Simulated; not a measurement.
# CsN: the cost of one run

Method: DFT PBE, scalar-relativistic, plane waves, PAW.

4 further runs of the same task are left out: 4 set aside as unsound or not needed.

## Step 1: The starting structure

The structure is hexagonal, space group P6_3/mmc (No. 194). The conventional cell has a = 5.027 Å, b = 5.027 Å, c = 7.181 Å, α = 90.00°, β = 90.00°, γ = 120.00°. Cs (site symmetry -3m) has 6 N at 3.41 Å and 2 Cs at 3.59 Å as nearest neighbours. N (site symmetry -6m2) is surrounded by 6 Cs at 3.41 Å.

Coordinates:

```cif
data_structure
_symmetry_space_group_name_H-M 'P6_3/mmc'
_symmetry_Int_Tables_number 194
_cell_length_a 5.0268
_cell_length_b 5.0268
_cell_length_c 7.1811
_cell_angle_alpha 90.000
_cell_angle_beta 90.000
_cell_angle_gamma 120.000
_cell_volume 157.15
loop_
_atom_site_label
_atom_site_type_symbol
_atom_site_symmetry_multiplicity
_atom_site_Wyckoff_symbol
_atom_site_fract_x
_atom_site_fract_y
_atom_site_fract_z
_atom_site_occupancy
Cs1 Cs 2 a 0.00000 0.00000 0.00000 1
N1 N 2 c 0.33333 0.66667 0.25000 1
```

This is candidate A: nickel arsenide type (P6_3/mmc, No. 194).

(A quick probe on a coarse mesh, which set the mesh and smearing, is not shown.)

## Step 3: Relaxing cell and atoms (candidate A)

input.yaml

```yaml
crystal:
  lattice:
    - [5.0267777096, 0.0, 0.0]
    - [-2.5133888548, 4.3533171957, 0.0]
    - [0.0, 0.0, 7.181111616]
  atoms:
    - { symbol: Cs, position: [0.0, 0.0, 0.0] }
    - { symbol: Cs, position: [0.0, 0.0, 0.5] }
    - { symbol: "N", position: [0.3333333333, 0.6666666667, 0.25], spin: 2.1 }
    - { symbol: "N", position: [0.6666666667, 0.3333333333, 0.75], spin: 2.1 }
basis:
  ecutwfc: 420
kpoints:
  mp_grid: { grid: [12, 12, 8] }
hamiltonian:
  xc: pbe
scf:
  occupations: { method: gaussian, width: 0.1 }
output:
  forces: true
  stress: true
  eigenvalues: true
  populations: true
magnetization:
  spin_polarized: true
relax:
  adjacent_minimum: "off"
  f_tol: 0.01
  max_steps: 80
  cell: { stress_tol: 0.05 }
```

Command:

```bash
dft run input.yaml --threads 1 --pin off --max-ram 2560MiB --backend cpu --events-out ev --progress --plain --runs-dir out
```

Q: Estimate wall time and peak memory on 1 thread of Intel Xeon Platinum 8488C (Sapphire Rapids), shared host.

About 5.9 min, with a peak of 0.81 GiB.
